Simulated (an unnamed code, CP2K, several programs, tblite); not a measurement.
Energy against volume for rutile SnO2, at fixed shape and fractional coordinates, computed by several methods (PBE and r2SCAN, where shown, with plane waves in the unnamed code); the cell shown is that of r2SCAN. With free coordinates or axes held, a curve is too stiff, and on another method's shape its minimum isn't the method's own volume. It is tetragonal, P4_2/mnm (No. 136); conventional cell a = 4.761 Å, c = 3.200 Å, 12.09 Å³ an atom. Around Sn lie 6 O at 2.06–2.07 Å; around O lie 3 Sn at 2.06–2.07 Å. The values are computed, spin-unpolarised, and not measurements. Energies count from each curve's lowest point; fits are third-order Birch-Murnaghan.

```
Sn O
1.0
     4.76057    0.00000    0.00000
     0.00000    4.76057    0.00000
     0.00000    0.00000    3.20008
Sn O
2 4
Direct
  0.00000 0.00000 0.00000
  0.50000 0.50000 0.50000
  0.30588 0.30588 0.00000
  0.19412 0.80588 0.50000
  0.80588 0.19412 0.50000
  0.69412 0.69412 0.00000
```

GFN1-xTB (tblite), on the shape of the cell shown, as a cluster of 72 atoms at the zone centre:
```csv
V (Å³/atom),E (meV/atom)
10.637,4.71
11.362,0.00
12.087,29.72
12.813,83.29
13.538,153.80
```
This method gives a far smaller gap than DFT in a full basis, or none.
V₀ = 11.07 Å³ an atom and B₀ = 132 GPa.

Task: r2SCAN, on the shape of its own relaxed cell, gives
```csv
V (Å³/atom),E (meV/atom)
11.362,32.96
11.725,7.74
12.087,0.00
12.450,6.98
12.813,26.35
```
What equilibrium volume and bulk modulus follow?

Result: V₀ = 12.09 Å³ an atom and B₀ = 216 GPa.

PBE, on the shape of its own relaxed cell:
```csv
V (Å³/atom),E (meV/atom)
11.822,28.91
12.200,6.76
12.577,0.00
12.954,6.10
13.331,22.92
```
V₀ = 12.58 Å³ an atom and B₀ = 182 GPa.

PBE/DZVP (CP2K), on the shape of the cell shown:
```tsv
V (Å³/atom)	E (meV/atom)
10.637	270.16
11.362	108.53
12.087	24.21
12.813	0.00
13.538	17.14
```
The points scatter about the fit by more than 0.3 meV an atom, so no fit is quoted.

light PBE (260 eV and a coarse mesh), on the shape of the cell shown:
```
V (Å³/atom)  E (meV/atom)
     11.120        137.94
     11.604         27.99
     12.087         34.05
     12.571          0.00
     13.054         15.45
     13.538         52.79
```
The points scatter about the fit by more than 0.3 meV an atom, since at so low a cutoff the number of plane waves jumps with the volume, so no fit is quoted.

No spin-orbit coupling is included; it can move band edges with weight on the heavy atoms by tenths of an eV.

Wall times, where recorded: PBE single point in the unnamed code (11 runs, 6 atoms), 0.33 to 0.94 s each on 2 threads; r2SCAN single point in the unnamed code (5 runs, 6 atoms), 1.8 to 2 s each on 2 threads. They ran on Intel Xeon 6975P-C (Granite Rapids). Each time covers all that its run computed. The hosts were shared, and the unnamed code was a development build.
